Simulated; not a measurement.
# Ge4MoW: one candidate of a structure search, part 3 of 3

Where does this trial cell of Ge4MoW go when cell and atoms are let free?

DFT PBE, scalar-relativistic, plane waves, PAW. The steps go on from the part before.

**4. Spin check on a coarse mesh**

input.yaml reads:

```yaml
crystal:
  lattice:
    - [2.3590172514, -4.1429363187, 0.0]
    - [2.3590172514, 4.1429363187, 0.0]
    - [0.0, 0.0, 4.7271489381]
  atoms:
    - { symbol: Ge, position: [0.6620103417, 0.3379896583, 0.0] }
    - { symbol: Ge, position: [0.1624028724, 0.8375971276, 0.5] }
    - { symbol: Ge, position: [0.3379896583, 0.6620103417, 0.0] }
    - { symbol: Ge, position: [0.8375971276, 0.1624028724, 0.5] }
    - { symbol: Mo, position: [0.5, 0.5, 0.5], spin: 1.0 }
    - { symbol: W, position: [0.0, 0.0, 0.0] }
basis:
  ecutwfc: 420
kpoints:
  mp_grid: { grid: [4, 4, 4] }
hamiltonian:
  xc: pbe
scf:
  occupations: { method: gaussian, width: 0.1 }
  lower_state_search: "off"
output:
  forces: true
  stress: true
  eigenvalues: true
  populations: true
magnetization:
  spin_polarized: true
```

The run is started by

```
$ dft run input.yaml --threads 1 --pin off --max-ram 2560MiB --backend cpu --events-out ev --progress --plain --runs-dir out
```

Log, cut to the lines that bear on the results:

```text
[...]
SCF converged after 15 iterations
Magnetization: 0.0000 μB (42.0000 up, 42.0000 down)
Absolute magnetization: 0.0000 μB (∫|ρ↑−ρ↓|, with the PAW one-centre terms)
Spin contamination: 0.0000 ħ² per cell (⟨S²⟩ above its minimum at these occupations)
[...]
        0.000000       0.000000      -0.016746
  P = ⅓ Tr σ = -0.0230 GPa (-0.230 kbar)
--- Band table (eV; the first three rows and the last of 42) ---
[...]
--- Löwdin populations: 6 sites ---
  site symbol       q [e]    m [muB]
     0     Ge     14.0217     0.0000
     1     Ge     14.0133    -0.0000
     2     Ge     14.0217     0.0000
     3     Ge     14.0133    -0.0000
     4     Mo     13.9437     0.0000
     5      W     13.7370     0.0000
  spilling = 0.002969 (of n_electrons = 84.000000)
```

Run time: 27 s. Hardware: 1 thread of Intel Xeon at 2.70GHz, shared host; peak memory 0.49 GiB.

By site:

```
atom  Löwdin electrons
 Ge1             14.02
 Ge2             14.01
 Ge3             14.02
 Ge4             14.01
 Mo5             13.94
  W6             13.74
```

The Löwdin counts miss 0.25 of the 84 electrons, which the atomic orbitals do not span, so they are no charges.

The same cell is solved with trial moments on Mo. The largest site moment that stays is 0.00 μB and the cell's total 0.00 μB. The workflow keeps spin only above 0.25 μB on a site, so the next run goes without spin.

**5. Relaxation on the finer mesh**

The end of the coarse run is made exact in the group found at a tolerance of 0.06 Å and reduced to its primitive cell.

input.yaml reads:

```yaml
crystal:
  lattice:
    - [2.3590172514, -4.1429363187, 0.0]
    - [2.3590172514, 4.1429363187, 0.0]
    - [0.0, 0.0, 4.7271489381]
  atoms:
    - { symbol: Ge, position: [0.6620103417, 0.3379896583, 0.0] }
    - { symbol: Ge, position: [0.1624028724, 0.8375971276, 0.5] }
    - { symbol: Ge, position: [0.3379896583, 0.6620103417, 0.0] }
    - { symbol: Ge, position: [0.8375971276, 0.1624028724, 0.5] }
    - { symbol: Mo, position: [0.5, 0.5, 0.5] }
    - { symbol: W, position: [0.0, 0.0, 0.0] }
basis:
  ecutwfc: 420
kpoints:
  mp_grid: { grid: [10, 10, 8] }
hamiltonian:
  xc: pbe
scf:
  occupations: { method: gaussian, width: 0.1 }
output:
  forces: true
  stress: true
  eigenvalues: true
relax:
  adjacent_minimum: "off"
  f_tol: 0.01
  max_steps: 80
  cell: { stress_tol: 0.05 }
```

The run is started by

```
$ dft run input.yaml --threads 1 --pin off --max-ram 2560MiB --backend cpu --events-out ev --progress --plain --runs-dir out
```

Log:

```text
Warning: RAYON_NUM_THREADS=1 ignored (pool sized by the plan → 1); use --threads N
Engine: dft, x86_64-unknown-linux-gnu
Pseudopotentials: kind: paw
Pseudopotential: Ge, paw, valence charge 14, recommended cutoff 420 eV (normal), Ge.paw
Pseudopotential: Mo, paw, valence charge 14, recommended cutoff 420 eV (normal), Mo.paw
Pseudopotential: W, paw, valence charge 14, recommended cutoff 420 eV (normal), W.paw
Functional definition: PBE
  parameter kappa = 0.804
  parameter beta = 0.06672455060314922
  exchange = pbe_x(kappa = kappa, mu = beta*pi^2/3)
  correlation = pbe_c(beta = beta)
Crystal: 6 atoms, lattice volume = 92.399 Å³
Basis set: ecut = 420 eV, 1789 PW (Γ), exchange–correlation on 64×64×64 points (8 copies of the dense FFT grid, shifted against one another)
Bands: 51, of which v1, the nominal top of the filled ones, is band 42 counted from 1 (41 counted from 0)
Symmetry: 8 space group operations
Space group: Cmmm (ITA 65), of the structure as read, at distance tolerance 4.5e-5 Å
k-points: 155 of 800
Non-local potential: Ge, projectors of the file, l = 0: 2, l = 1: 2, l = 2: 3, l = 3: 1
Non-local potential: Mo, projectors of the file, l = 0: 3, l = 1: 2, l = 2: 2, l = 3: 1
Non-local potential: W, projectors of the file, l = 0: 3, l = 1: 2, l = 2: 2, l = 3: 1
PAW form: soft (Blöchl's): semilocal exchange-correlation on the pseudo side does not see the compensation charge
PAW one-centre angular grid: Ge, 590 points (default); XC on 64 Gauss nodes
PAW one-centre angular grid: Mo, 590 points (default); XC on 64 Gauss nodes
PAW one-centre angular grid: W, 590 points (default); XC on 64 Gauss nodes
Initial density: superposition of atomic densities (neutral atoms: chi_scale 0, normalization atom), corrected by the library's trained network
Initial wavefunctions: pseudopotential atomic-orbital guess
Functional: x = pbe(κ = 0.804, μ = 0.2195149727645171), c = pbe(β = 0.06672455060314922)
SCF iter   1: F=—  HF=-32520.987800 eV  |F-HF|=—  |Δ(HF+E_count)|=         —  Δρ=3.30e-3  dr2=8.39e-3  ethr=1.77e-3  ⟨swp⟩=6.0  Hψ=31804  notcnv=0  defer=1
preconditioner: auto → Kerker (q_TF=auto, 2.685 Å⁻¹)  [metal: Δε(μ)=0.024 eV  Ē_g=19.344 eV  σ=0.100 eV  W_gap=0.14  n_scr=28 (ndim 8)  ℏωp=31.9 eV  f_vac=0.000  D(μ)=1.70/eV (n_scr^D=8)]
SCF iter   2: F=—  HF=-32520.988235 eV  |F-HF|=—  |Δ(HF+E_count)|=   4.35e-4  Δρ=1.89e-3  dr2=2.85e-3  ethr=9.99e-6  ⟨swp⟩=1.1  Hψ=9208  notcnv=0  defer=2
SCF iter   3: F=—  HF=-32520.988392 eV  |F-HF|=—  |Δ(HF+E_count)|=   1.57e-4  Δρ=3.26e-4  dr2=1.53e-4  ethr=3.39e-6  ⟨swp⟩=2.0  Hψ=9015  notcnv=0  defer=2
SCF iter   4: F=—  HF=-32520.988336 eV  |F-HF|=—  |Δ(HF+E_count)|=   5.57e-5  Δρ=1.24e-4  dr2=1.78e-5  ethr=1.82e-7  ⟨swp⟩=2.0  Hψ=12668  notcnv=0  defer=2
SCF iter   5: F=—  HF=-32520.988391 eV  |F-HF|=—  |Δ(HF+E_count)|=   5.52e-5  Δρ=4.31e-5  dr2=1.05e-6  ethr=2.11e-8  ⟨swp⟩=2.0  Hψ=12478  notcnv=0  defer=2
SCF iter   6: F=-32520.988392 eV  HF=-32520.988392 eV  |F-HF|=2.71e-8  |Δ(HF+E_count)|=   2.33e-7  Δρ=6.93e-6  dr2=5.35e-8  ethr=1.19e-10  ⟨swp⟩=6.5  Hψ=31222  notcnv=0
SCF 1 converged in 6 iterations: F = -32520.988392 eV  dr2 = 5.35e-8
relax step   1: F+E_penalty+E_count = -32520.98839159 eV  Δ(F+E_penalty+E_count) = +0.000e0 eV  max|allowed force component| = 1.861e-2 eV/Å  Δτ_max = 0.0000 Å  P = +0.073 GPa  Ω = 92.399 Å³  (6 SCF iters, dr2 threshold 1.00e-7 eV, accepted)
Crystal: 6 atoms, lattice volume = 92.495 Å³
Basis set: ecut = 420 eV, 1797 PW (Γ), exchange–correlation on 64×64×64 points (8 copies of the dense FFT grid, shifted against one another)
Initial density: handed on by an earlier stage of this run
Initial wavefunctions: those handed on with the density
iter 1 solved again at ethr=7.81e-8 eV; its pass at ethr=3.10e-3 eV (dr2=6.56e-5 eV) is discarded
SCF iter   1: F=—  HF=-32520.988475 eV  |F-HF|=—  |Δ(HF+E_count)|=         —  Δρ=3.48e-4  dr2=1.03e-4  ethr=7.81e-8  ⟨swp⟩=3.0  Hψ=33714  notcnv=0
preconditioner: auto → Kerker (q_TF=auto, 2.685 Å⁻¹)  [metal: Δε(μ)=0.016 eV  Ē_g=19.355 eV  σ=0.100 eV  W_gap=0.09  n_scr=28 (ndim 8)  ℏωp=31.8 eV  f_vac=0.000  D(μ)=1.72/eV (n_scr^D=8)]
SCF iter   2: F=—  HF=-32520.988513 eV  |F-HF|=—  |Δ(HF+E_count)|=   3.79e-5  Δρ=2.05e-4  dr2=3.88e-5  ethr=7.81e-8  ⟨swp⟩=1.0  Hψ=7905  notcnv=0
SCF iter   3: F=—  HF=-32520.988500 eV  |F-HF|=—  |Δ(HF+E_count)|=   1.27e-5  Δρ=2.83e-5  dr2=6.55e-7  ethr=4.61e-8  ⟨swp⟩=2.0  Hψ=9868  notcnv=0
iter 4 did not close the SCF: its close was put off for the readings that it lacked (scf_convergence_deferred on its scf_iter line)
SCF iter   4: F=-32520.988500 eV  HF=-32520.988500 eV  |F-HF|=1.91e-7  |Δ(HF+E_count)|=   1.28e-7  Δρ=9.56e-6  dr2=4.66e-8  ethr=7.80e-10  ⟨swp⟩=2.0  Hψ=13161  notcnv=0
iter 5 did not close the SCF: its close was put off for the readings that it lacked (scf_convergence_deferred on its scf_iter line)
SCF iter   5: F=-32520.988500 eV  HF=-32520.988500 eV  |F-HF|=1.56e-9  |Δ(HF+E_count)|=   8.51e-8  Δρ=3.06e-6  dr2=6.27e-9  ethr=5.54e-11  ⟨swp⟩=2.0  Hψ=13154  notcnv=0
SCF iter   6: F=-32520.988500 eV  HF=-32520.988500 eV  |F-HF|=3.64e-10  |Δ(HF+E_count)|=  6.11e-10  Δρ=6.49e-7  dr2=5.51e-10  ethr=7.47e-12  ⟨swp⟩=1.0  Hψ=17909  notcnv=0
SCF 2 converged in 6 iterations: F = -32520.988500 eV  dr2 = 5.51e-10
relax step   2: F+E_penalty+E_count = -32520.98850009 eV  Δ(F+E_penalty+E_count) = -1.085e-4 eV  max|allowed force component| = 6.856e-3 eV/Å  Δτ_max = 0.0016 Å  P = -0.075 GPa  Ω = 92.495 Å³  energy of the carried Pulay correction = -2.834e-5 eV  (6 SCF iters, dr2 threshold 4.62e-7 eV, accepted)
Crystal: 6 atoms, lattice volume = 92.447 Å³
iter 1 solved again at ethr=1.18e-8 eV; its pass at ethr=3.10e-3 eV (dr2=9.93e-6 eV) is discarded
SCF iter   1: F=—  HF=-32520.988561 eV  |F-HF|=—  |Δ(HF+E_count)|=         —  Δρ=1.32e-4  dr2=1.56e-5  ethr=1.18e-8  ⟨swp⟩=3.0  Hψ=34187  notcnv=0
preconditioner: auto → Kerker (q_TF=auto, 2.685 Å⁻¹)  [metal: Δε(μ)=0.015 eV  Ē_g=19.358 eV  σ=0.100 eV  W_gap=0.08  n_scr=28 (ndim 8)  ℏωp=31.8 eV  f_vac=0.000  D(μ)=1.74/eV (n_scr^D=8)]
SCF iter   2: F=—  HF=-32520.988617 eV  |F-HF|=—  |Δ(HF+E_count)|=   5.66e-5  Δρ=7.83e-5  dr2=5.93e-6  ethr=1.18e-8  ⟨swp⟩=1.0  Hψ=7905  notcnv=0
iter 3 did not close the SCF: its close was put off for the readings that it lacked (scf_convergence_deferred on its scf_iter line)
SCF iter   3: F=-32520.988615 eV  HF=-32520.988615 eV  |F-HF|=3.95e-8  |Δ(HF+E_count)|=   1.95e-6  Δρ=1.04e-5  dr2=8.65e-8  ethr=7.06e-9  ⟨swp⟩=2.0  Hψ=9960  notcnv=0
iter 4 did not close the SCF: its close was put off for the readings that it lacked (scf_convergence_deferred on its scf_iter line)
SCF iter   4: F=-32520.988615 eV  HF=-32520.988615 eV  |F-HF|=1.82e-8  |Δ(HF+E_count)|=   1.52e-8  Δρ=3.03e-6  dr2=4.79e-9  ethr=1.03e-10  ⟨swp⟩=2.0  Hψ=13341  notcnv=0
iter 5 did not close the SCF: its close was put off for the readings that it lacked (scf_convergence_deferred on its scf_iter line)
SCF iter   5: F=-32520.988615 eV  HF=-32520.988615 eV  |F-HF|=4.22e-10  |Δ(HF+E_count)|=   7.91e-9  Δρ=1.10e-6  dr2=8.72e-10  ethr=5.70e-12  ⟨swp⟩=2.0  Hψ=13153  notcnv=0
SCF iter   6: F=-32520.988615 eV  HF=-32520.988615 eV  |F-HF|=4.37e-11  |Δ(HF+E_count)|=  2.18e-11  Δρ=2.88e-7  dr2=8.61e-11  ethr=1.04e-12  ⟨swp⟩=1.0  Hψ=21796  notcnv=0
SCF 3 converged in 6 iterations: F = -32520.988615 eV  dr2 = 8.61e-11
relax step   3: F+E_penalty+E_count = -32520.98861517 eV  Δ(F+E_penalty+E_count) = -1.151e-4 eV  max|allowed force component| = 5.797e-4 eV/Å  Δτ_max = 0.0005 Å  P = +0.003 GPa  Ω = 92.447 Å³  energy of the carried Pulay correction = -1.423e-5 eV  (6 SCF iters, dr2 threshold 2.54e-7 eV, accepted)
Initial wavefunctions: pseudopotential atomic-orbital guess (no wavefunctions were taken with the density)
iter 1 solved again at ethr=1.03e-8 eV; its pass at ethr=3.10e-3 eV (dr2=8.68e-6 eV) is discarded
SCF iter   1: F=—  HF=-32520.988290 eV  |F-HF|=—  |Δ(HF+E_count)|=         —  Δρ=3.30e-4  dr2=2.07e-6  ethr=1.03e-8  ⟨swp⟩=3.2  Hψ=53897  notcnv=0
SCF iter   2: F=—  HF=-32520.988560 eV  |F-HF|=—  |Δ(HF+E_count)|=   2.70e-4  Δρ=1.68e-4  dr2=5.33e-7  ethr=2.46e-9  ⟨swp⟩=1.0  Hψ=7905  notcnv=0
SCF iter   3: F=—  HF=-32520.988631 eV  |F-HF|=—  |Δ(HF+E_count)|=   7.10e-5  Δρ=6.55e-7  dr2=1.81e-10  ethr=6.35e-10  ⟨swp⟩=1.0  Hψ=7905  notcnv=0
iter 4 did not close the SCF: its close was put off for the readings that it lacked (scf_convergence_deferred on its scf_iter line)
SCF iter   4: F=-32520.988631 eV  HF=-32520.988631 eV  |F-HF|=1.82e-11  |Δ(HF+E_count)|=  3.31e-10  Δρ=1.97e-7  dr2=1.29e-11  ethr=1.00e-12  ⟨swp⟩=2.0  Hψ=12993  notcnv=0
iter 5 did not close the SCF: its close was put off for the readings that it lacked (scf_convergence_deferred on its scf_iter line)
SCF iter   5: F=-32520.988631 eV  HF=-32520.988631 eV  |F-HF|=3.64e-12  |Δ(HF+E_count)|=  3.64e-12  Δρ=1.08e-7  dr2=4.14e-12  ethr=1.00e-12  ⟨swp⟩=1.0  Hψ=7905  notcnv=0
iter 6 did not close the SCF: its close was put off for the readings that it lacked (scf_convergence_deferred on its scf_iter line)
SCF iter   6: F=-32520.988631 eV  HF=-32520.988631 eV  |F-HF|=1.09e-11  |Δ(HF+E_count)|=  7.28e-12  Δρ=9.29e-9  dr2=6.49e-14  ethr=1.00e-12  ⟨swp⟩=1.0  Hψ=7905  notcnv=0
iter 7 did not close the SCF: its close was put off for the readings that it lacked (scf_convergence_deferred on its scf_iter line)
SCF iter   7: F=-32520.988631 eV  HF=-32520.988631 eV  |F-HF|=0.00e0  |Δ(HF+E_count)|=    0.00e0  Δρ=1.96e-9  dr2=3.89e-15  ethr=1.00e-12  ⟨swp⟩=1.0  Hψ=7905  notcnv=0
SCF iter   8: F=-32520.988631 eV  HF=-32520.988631 eV  |F-HF|=7.28e-12  |Δ(HF+E_count)|=  3.64e-12  Δρ=7.88e-10  dr2=4.35e-16  ethr=1.00e-12  ⟨swp⟩=1.0  Hψ=16475  notcnv=0
SCF 4 converged in 8 iterations: F = -32520.988631 eV  dr2 = 4.35e-16
relax step   4: F+E_penalty+E_count = -32520.98863133 eV  Δ(F+E_penalty+E_count) = -1.617e-5 eV  max|allowed force component| = 5.737e-4 eV/Å  Δτ_max = 0.0000 Å  P = +0.003 GPa  Ω = 92.447 Å³  stress off target by 8.92e-3 GPa  SCF on the basis re-selected at this cell (its energy is not comparable with the rows above)  (8 SCF iters)
basis re-selected at this cell: Δ(F+E_penalty+E_count) = -1.617e-5 eV, ΔP = -0.000 GPa vs the last step (what re-selecting the basis moved, of the pressure what is left beyond the Pulay correction that the steps carried, after the strain that the cell walked since its last selection, with what the two solves' SCF thresholds leave and, on support functions, any second-order correction that the steps lacked; it is no measure of the basis error at this ecutwfc). This SCF's stress stands 8.92e-3 GPa from its target on what of the cell is left free (relax.cell.stress_tol is 5.00e-2 GPa) and its largest allowed force component is 5.74e-4 eV/Å (relax.f_tol is 1.00e-2 eV/Å): within both
SCF converged after 8 iterations
Free energy (F): -32520.988631 eV
Harris-Foulkes:  -32520.988631 eV  (|F-HF|=7.28e-12)
Internal energy: -32520.979940 eV  (E = F + TS)
E sigma→0 (E₀):  -32520.984286 eV
Entropy (-TS):   -0.008691 eV (-1.448 meV/atom)
Fermi energy:    16.931525 eV
--- Per-component energies (eV) ---
  E_band       = -406.100534
  E_kinetic    = 1343.557604
  E_local      = -9229.898502  (includes V_loc(G=0)·N_el)
  E_nonlocal   = 1820.328374
  E_hartree    = 3957.374776
  E_xc         = -756.342205
  E_vxc        = -731.550357  (∫ρ·V_xc dr)
  E_paw        = -19845.277131  (= ΣΔE_a)
  E_vpaw       = -1523.288532  (= ΣTr[D̂ρ^β])
  E_aug_tail   = 0.001326  (compensation charges beyond the density's cutoff)
  E_ewald      = -9810.724183
  E_smearing   = -0.008691  (= −TS)
  E_closure    = 0.000000  (closes the sum)
  Σ components = -32520.988631   (vs F -32520.988631, Δ=0.00e0)
--- Forces (eV/Å), atoms counted from 1 ---
  atom   1  Ge     0.00000000     0.00057369     0.00000000
  atom   2  Ge     0.00000000     0.00029678     0.00000000
  atom   3  Ge     0.00000000    -0.00057369     0.00000000
  atom   4  Ge     0.00000000    -0.00029678     0.00000000
  atom   5  Mo     0.00000000     0.00000000     0.00000000
  atom   6  W     -0.00000000     0.00000000     0.00000000
  max |Σ_I F_I| component: 1.08e-19 eV/Å
--- Stress (GPa, compression-positive) ---
        0.001857       0.000000       0.000000
        0.000000      -0.002518       0.000000
        0.000000       0.000000       0.008925
  P = ⅓ Tr σ = 0.0028 GPa (0.028 kbar)
--- Band table (eV; the first three rows and the last of 155) ---
  k-point 0: bands = ["-57.0104", "-43.9583", "-21.3144", "-21.3120", "-21.2555", "-18.1161", "-18.1122", "-18.0487", "-7.7995", "-7.7915", "-7.7772", "-7.7770", "-7.7600", "-7.7546", "-7.7375", "-7.7366", "-7.7360", "-7.7339", "-7.7076", "-7.7006", "-7.6980", "-7.6957", "-7.6893", "-7.6794", "-7.6772", "-7.6562", "-7.6558", "-7.6473", "3.3377", "7.3925", "10.5969", "10.9431", "10.9520", "11.6646", "12.0749", "12.8424", "14.2155", "14.3026", "14.6217", "14.6225", "15.6684", "17.4522", "19.0436", "19.0754", "19.4383", "19.7716", "20.3237", "20.3682", "20.3723", "20.4766", "21.3193"]
  k-point 1: bands = ["-57.0104", "-43.9583", "-21.3143", "-21.3123", "-21.2554", "-18.1169", "-18.1125", "-18.0486", "-7.8096", "-7.7853", "-7.7748", "-7.7746", "-7.7597", "-7.7555", "-7.7396", "-7.7362", "-7.7357", "-7.7339", "-7.7049", "-7.7040", "-7.6986", "-7.6971", "-7.6869", "-7.6805", "-7.6776", "-7.6639", "-7.6522", "-7.6420", "3.4510", "7.2015", "10.6004", "11.0465", "11.0469", "11.3166", "11.8757", "13.4659", "14.2939", "14.3219", "14.3908", "14.9132", "15.5574", "17.0195", "19.0326", "19.0912", "19.1865", "19.8146", "20.1080", "20.3198", "20.4205", "20.4709", "21.2622"]
  k-point 2: bands = ["-57.0104", "-43.9582", "-21.3139", "-21.3130", "-21.2551", "-18.1191", "-18.1130", "-18.0482", "-7.8186", "-7.7890", "-7.7686", "-7.7680", "-7.7589", "-7.7559", "-7.7440", "-7.7414", "-7.7341", "-7.7265", "-7.7079", "-7.7025", "-7.7005", "-7.6992", "-7.6898", "-7.6819", "-7.6746", "-7.6717", "-7.6485", "-7.6356", "3.7852", "6.6412", "10.6227", "11.1642", "11.3277", "11.3341", "11.4824", "13.8112", "14.2091", "14.3867", "14.5281", "15.2923", "15.4801", "15.9818", "18.4010", "19.3111", "19.5273", "19.8839", "19.9343", "20.3193", "20.3552", "20.5262", "20.9107"]
  k-point 154: bands = ["-57.0103", "-43.9581", "-21.3137", "-21.3137", "-21.2581", "-18.1217", "-18.1141", "-18.0524", "-7.8158", "-7.8020", "-7.7970", "-7.7893", "-7.7874", "-7.7822", "-7.7771", "-7.7690", "-7.7340", "-7.7237", "-7.6953", "-7.6870", "-7.6869", "-7.6789", "-7.6691", "-7.6621", "-7.6505", "-7.6469", "-7.6467", "-7.6364", "6.5033", "6.5463", "7.5078", "7.6800", "11.8627", "12.5256", "12.6055", "12.6863", "15.2130", "15.2180", "15.2526", "15.2925", "16.2943", "16.4675", "17.2717", "17.5619", "18.1162", "18.5107", "18.6826", "18.7191", "22.5345", "22.6184", "23.4581"]
--- Relaxed structure (3 steps of the walk, 3 accepted, 1 SCFs on fresh bases) ---
  F+E_penalty+E_count = -32520.98863133 eV   max|allowed force component| = 5.737e-4 eV/Å   (the final SCF, on the basis selected at the relaxed cell)
  cell:  # Å, volume = 92.4474 Å³
    - [2.3619766990144995, -4.143144673833203, 0.0]
    - [2.3619766990144995, 4.143144673833203, 0.0]
    - [0.0, 0.0, 4.723444554743619]
  atoms:
    - { symbol: Ge, position: [0.6618755487087207, 0.3381244512912793, 0.0] }
    - { symbol: Ge, position: [0.1623139105934463, 0.8376860894065536, 0.5] }
    - { symbol: Ge, position: [0.3381244512912793, 0.6618755487087207, 0.0] }
    - { symbol: Ge, position: [0.8376860894065536, 0.1623139105934463, 0.5] }
    - { symbol: Mo, position: [0.5, 0.5, 0.5] }
    - { symbol: W, position: [2.1808247602707375e-21, -2.180824760270742e-21, 0.0] }
```

Wall time 3.1 min (1 thread of Intel Xeon at 2.70GHz, shared host); peak memory 0.8 GiB.

Step by step:

| step | energy from step 1 (eV/cell) | largest force component (eV/Å) | pressure (GPa) | volume (Å³) |
| --- | --- | --- | --- | --- |
| 1 | 0.0000 | 0.0186 | 0.07 | 92.40 |
| 2 | -0.0001 | 0.0069 | -0.08 | 92.50 |
| 3 | -0.0002 | 0.0006 | 0.00 | 92.45 |
| 4 | -0.0002 | 0.0006 | 0.00 | 92.45 |

Step 1 is the start. Step 4 repeats the geometry before it on a plane-wave basis chosen anew for that cell, so its energy need not be comparable with the rows above.

Lengths and angles in the start's conventional setting:

|  | before | after | change |
| --- | --- | --- | --- |
| a (Å) | 4.718 | 4.724 | +0.1 % |
| b (Å) | 8.286 | 8.286 | 0.0 % |
| c (Å) | 4.727 | 4.723 | -0.1 % |
| volume (Å³/atom) | 15.40 | 15.41 | +0.1 % |
| shortest distance (Å) | 2.685 | 2.683 | -0.1 % |
| space group (0.01 Å) | Cmmm | Cmmm | same |

The run keeps the 8 symmetry operations of the start, so it could not have lowered the symmetry.

**6. The same system, input altered**

input.yaml reads:

```yaml
crystal:
  lattice:
    - [2.361976699, -4.1431446738, 0.0]
    - [2.361976699, 4.1431446738, 0.0]
    - [0.0, 0.0, 4.7234445547]
  atoms:
    - { symbol: Ge, position: [0.6618755487, 0.3381244513, 0.0] }
    - { symbol: Ge, position: [0.1623139106, 0.8376860894, 0.5] }
    - { symbol: Ge, position: [0.3381244513, 0.6618755487, 0.0] }
    - { symbol: Ge, position: [0.8376860894, 0.1623139106, 0.5] }
    - { symbol: Mo, position: [0.5, 0.5, 0.5] }
    - { symbol: W, position: [0.0, 0.0, 0.0] }
basis:
  ecutwfc: 420
kpoints:
  mp_grid: { grid: [10, 10, 8] }
hamiltonian:
  XC: pbe
scf:
  occupations: { method: gaussian, width: 0.1 }
  max_iter: 100
output:
  forces: true
  eigenvalues: true
  stress: true
```

The run is started by

```
$ dft run input.yaml --threads 1 --pin off --max-ram 2560MiB --backend cpu --events-out ev --progress --plain --runs-dir out
```

Log:

```text
Error: YAML parse error: error: line 18 column 3: unknown field `XC`, expected one of xc, dispersion, noncollinear_xc, pseudopotentials, hubbard, deformation_potential_offset, integrals
  --> <input>:18:3
   |
16 |   mp_grid: { grid: [10, 10, 8] }
17 | hamiltonian:
18 |   XC: pbe
   |   ^ unknown field `XC`, expected one of xc, dispersion, noncollinear_xc, pseudopotentials, hubbard, deformation_potential_offset, integrals
19 | scf:
20 |   occupations: { method: gaussian, width: 0.1 }
   |
```

Run time: 0.06 s. Hardware: 1 thread of Intel Xeon at 2.70GHz, shared host; peak memory 0.026 GiB.

**7. Reading the log**

The program refused the input before any cycle. Its message: «line 18 column 3: unknown field `XC`, expected one of xc, dispersion, noncollinear_xc, pseudopotentials, hubbard, deformation_potential_offset, ...»

The suspect setting: hamiltonian.XC is pbe. One keyword is written wrongly, so the input can't be read.

Remedy: spell the key as the program lists it.

**8. Outcome**

The summary covers parts 1 to 3. Changes of volume or cell count from the first structure of part 1.

| quantity | value |
| --- | --- |
| symmetry at the end (tolerance 0.05 Å) | space group Cmmm (No. 65) |
| conventional cell | a = 4.724 Å, b = 8.286 Å, c = 4.723 Å, α = 90.00°, β = 90.00°, γ = 90.00° |
| volume | 15.41 Å³/atom |
| energy over the elements | -0.04 eV/atom |
| gap on the mesh | none (metal) |

**Reading.** The space group Cmmm (No. 65) is kept, and the volume per atom shrinks by 17.8 % from the first guess. The formation energy of this structure is too near zero to say whether it is bound against the elements. No finished test with a distortion of lower symmetry is shown, so the end may be a saddle point. The runs treat W without spin-orbit coupling. Other magnetic orders were not searched.
